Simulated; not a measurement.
# YbNi4P2: the cost of one run

Program: an electronic-structure code. Level of theory: DFT PBE, scalar-relativistic, plane waves, PAW. These are calculated values, not measurements.

## 1. The starting structure

It takes space group P4_2/mnm (No. 136, tetragonal). Conventional cell: a = 7.095 Å, b = 7.095 Å, c = 3.579 Å, α = 90.00°, β = 90.00°, γ = 90.00°. Yb (site symmetry mmm) has 6 P at 2.80 to 2.85 Å and 12 Ni at 3.03 to 3.18 Å as nearest neighbours. Ni (site symmetry m) is surrounded by 3 P at 2.30 to 2.31 Å and 6 Ni at 2.53 to 2.62 Å. P (site symmetry m2m) is surrounded by 6 Ni at 2.30 to 2.31 Å and 3 Yb at 2.80 to 2.85 Å.

Coordinates:

```
CELL_PARAMETERS angstrom
7.09534 0.00000 0.00000
0.00000 7.09534 0.00000
0.00000 0.00000 3.57902
ATOMIC_POSITIONS crystal
Yb 0.00000 0.00000 0.50000
Yb 0.50000 0.50000 0.00000
Ni 0.33518 0.08340 0.00000
Ni 0.41660 0.83518 0.50000
Ni 0.66482 0.91660 0.00000
Ni 0.58340 0.16482 0.50000
Ni 0.83518 0.41660 0.50000
Ni 0.91660 0.66482 0.00000
Ni 0.16482 0.58340 0.50000
Ni 0.08340 0.33518 0.00000
P 0.22131 0.77869 0.00000
P 0.72131 0.72131 0.50000
P 0.77869 0.22131 0.00000
P 0.27869 0.27869 0.50000
```

An earlier run at PBE left this cell at 12.870 Å³/atom and -0.02 GPa (6×6×10 mesh).

## 2. Antiferromagnetic, in the cell as typed

File input.yaml:

```yaml
crystal:
  lattice:
    - [7.0953360546, 0.0, 0.0]
    - [0.0, 7.0953360546, 0.0]
    - [0.0, 0.0, 3.5790221699]
  atoms:
    - { symbol: Yb, position: [0.0, 0.0, 0.5] }
    - { symbol: Yb, position: [0.5, 0.5, 0.0] }
    - { symbol: Ni, position: [0.3351834797, 0.0833960011, 0.0], spin: 0.8 }
    - { symbol: Ni, position: [0.4166039989, 0.8351834797, 0.5], spin: -0.8 }
    - { symbol: Ni, position: [0.6648165203, 0.9166039989, 0.0], spin: 0.8 }
    - { symbol: Ni, position: [0.5833960011, 0.1648165203, 0.5], spin: -0.8 }
    - { symbol: Ni, position: [0.8351834797, 0.4166039989, 0.5], spin: -0.8 }
    - { symbol: Ni, position: [0.9166039989, 0.6648165203, 0.0], spin: 0.8 }
    - { symbol: Ni, position: [0.1648165203, 0.5833960011, 0.5], spin: -0.8 }
    - { symbol: Ni, position: [0.0833960011, 0.3351834797, 0.0], spin: 0.8 }
    - { symbol: P, position: [0.2213141353, 0.7786858647, 0.0] }
    - { symbol: P, position: [0.7213141353, 0.7213141353, 0.5] }
    - { symbol: P, position: [0.7786858647, 0.2213141353, 0.0] }
    - { symbol: P, position: [0.2786858647, 0.2786858647, 0.5] }
basis:
  ecutwfc: 420
  ecutrho_ratio: 4
kpoints:
  mp_grid: { grid: [6, 6, 10] }
hamiltonian:
  xc: pbe
scf:
  occupations: { method: gaussian, width: 0.05 }
  lower_state_search: "off"
output:
  forces: true
  stress: true
  eigenvalues: true
  populations: true
magnetization:
  spin_polarized: true
```

Started as:

```bash
dft run input.yaml --threads 4 --pin off --max-ram 10240MiB --backend cpu --events-out ev --progress --plain --runs-dir out
```

**Question.** How long does this run take on 4 threads of Intel Xeon Platinum 8488C (Sapphire Rapids), shared host, and how much memory does it need?

About 3 min, with a peak of 2.6 GiB.
